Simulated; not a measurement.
# CCSD/STO-3G run of HNCO (isocyanic acid)

What is the electronic atomisation energy of HNCO (isocyanic acid) at CCSD/STO-3G? 

The results are computed with an electronic-structure code.

62 further runs of the same task are left out: 2 that didn't finish, 60 set aside as unsound or not needed.

## (1) The system as given

HNCO has 4 atoms, charge 0, and is taken as a singlet. SMILES: `N=C=O`. Geometry: relaxed at PBE0-D4/def2-TZVP.

Bond lengths: N1–C2 1.208 Å, C2–O3 1.161 Å, N1–H4 1.004 Å. Angles: N1–C2–O3 173.0°, C2–N1–H4 125.4°.

## (2) The energy at CCSD/STO-3G

Contents of input.yaml:

```yaml
crystal:
  periodic: [false, false, false]
  atoms:
    - {symbol: "N", position_ang: [0.505000, -0.390800, -0.422600]}
    - {symbol: C, position_ang: [-0.462300, 0.160800, 0.046400]}
    - {symbol: O, position_ang: [-1.461800, 0.645200, 0.383400]}
    - {symbol: H, position_ang: [1.419000, -0.415200, -0.007200]}
basis:
  gaussian: {orbitals: STO-3G}
total_charge: 0
correlation: {method: ccsd, frozen_orbitals: {C: 1, H: 0, "N": 1, O: 1}}
accuracy: high
scf: {omitted_lower_state_checks: [cluster_reference, increment]}
```

Launch:

```bash
$ dft run input.yaml --threads 1 --pin off --max-ram 2610MiB --events-out events.jsonl --progress --plain --runs-dir runs
```

Log:

```text
Warning: RAYON_NUM_THREADS=1 ignored (pool sized by the plan → 1); use --threads N
[... 11 lines left out ...]
3 core orbitals not correlated: weight in the atoms' cores, before any rotation towards them, 1.000 or more for the frozen orbitals, at most 0.000 for the correlated occupied ones
[... 21 lines left out ...]
Total energy: -4508.81698210 eV, -165.6959679061 hartree
Checks for a lower state left out: cluster_reference, increment
```

Run time: 0.14 s. Hardware: 1 thread of Arm Neoverse V1, shared host.

## (3) The C atom

Contents of run.yaml:

```yaml
basis:
  gaussian:
    orbitals: STO-3G
crystal:
  periodic: [false, false, false]
  atoms:
    - symbol: C
      position_ang: [0.000000, 0.000000, 0.000000]
magnetization:
  spin_polarized: true
  initial_magnetization: 2
correlation:
  method: ccsd
  frozen_orbitals: {C: 1}
accuracy: high
scf:
  omitted_lower_state_checks: [cluster_reference, increment]
```

Run the same way, it converges to -37.21862 Eh (log not shown).

## (4) The H atom: the energy at UHF/STO-3G

Contents of input.yaml:

```yaml
crystal:
  periodic: [false, false, false]
  atoms:
    - {symbol: H, position_ang: [0.000000, 0.000000, 0.000000]}
basis:
  gaussian:
    orbitals: STO-3G
magnetization:
  spin_polarized: true
  initial_magnetization: 1
hamiltonian:
  xc: hf
accuracy: high
```

Launch:

```bash
$ dft run input.yaml --threads 1 --pin off --max-ram 2610MiB --events-out events.jsonl --progress --plain --runs-dir runs
```

Log:

```text
Warning: RAYON_NUM_THREADS=1 ignored (pool sized by the plan → 1); use --threads N
Functional definition: HF
  name "HF"
  exchange = exact_x
  correlation = 0
1 factors; integrals over basis functions are off by at most 4.6e-10 eV
mean field evaluation 1: about -12.6963 eV, gradient 0.0e0 eV
mean field evaluation 2: about -12.6963 eV, gradient 0.0e0 eV
mean field -12.69633895 eV, -0.4665818504 hartree, gradient 0.0e0 eV, S^2 0.750000; 0 other end points of the search recorded, 0 dependent functions left out
reference -12.69633895 eV, -0.4665818504 hartree; 1, 0 occupied and 0, 1 virtual orbitals, 1 factors
Total energy: -12.69633895 eV, -0.4665818504 hartree
```

Wall time 0.04 s (1 thread of Arm Neoverse V1, shared host).

## (5) The N atom, same level

Contents of input.yaml:

```yaml
crystal:
  periodic: [false, false, false]
  atoms:
    - {symbol: "N", position_ang: [0.000000, 0.000000, 0.000000]}
basis:
  gaussian: {orbitals: STO-3G}
magnetization: {spin_polarized: true, initial_magnetization: 3}
correlation: {method: ccsd, frozen_orbitals: {"N": 1}}
accuracy: high
scf: {omitted_lower_state_checks: [cluster_reference, increment]}
```

Run the same way, it converges to -53.71901 Eh (log not shown).

## (6) The O atom at the same level

Contents of in.yaml:

```yaml
crystal:
  periodic: [false, false, false]
  atoms:
    - {symbol: O, position_ang: [0.000000, 0.000000, 0.000000]}
basis:
  gaussian:
    orbitals: STO-3G
magnetization:
  spin_polarized: true
  initial_magnetization: 2
correlation:
  method: ccsd
  frozen_orbitals: {O: 1}
accuracy: high
scf:
  omitted_lower_state_checks: [cluster_reference, increment]
```

Run the same way, it converges to -73.80415 Eh (log not shown).

## (7) Results

Level: CCSD/STO-3G, 3 core orbitals frozen.

| quantity | value |
| --- | --- |
| molecule: total energy | -165.69597 Eh |
| molecule: correlation energy (3 core orbitals frozen) | -197.7 mEh |
| molecule: T1 diagnostic | 0.020 |
| C atom: total energy | -37.21862 Eh |
| C atom: correlation energy (1 core orbital frozen) | -20.2 mEh |
| C atom: ⟨S²⟩ of the reference determinant | 2.000 |
| C atom: T1 diagnostic | 0.000 |
| H atom: total energy | -0.46658 Eh |
| H atom: ⟨S²⟩ | 0.750 |
| N atom: total energy | -53.71901 Eh |
| N atom: correlation energy (1 core orbital frozen) | 0.0 mEh |
| N atom: ⟨S²⟩ of the reference determinant | 3.750 |
| N atom: T1 diagnostic | 0.000 |
| O atom: total energy | -73.80415 Eh |
| O atom: correlation energy (1 core orbital frozen) | 0.0 mEh |
| O atom: ⟨S²⟩ of the reference determinant | 2.000 |
| O atom: T1 diagnostic | 0.000 |
| electronic atomisation energy | 13.268 eV |

What this shows: Taking the molecule apart into free atoms costs 13.27 eV (306 kcal/mol), before zero-point energy and without spin-orbit coupling. In a minimal basis such a difference can be off by several eV, whatever the method. The T1 diagnostic (molecule) of 0.020 is above the customary mark for such species, so a single reference may not serve.
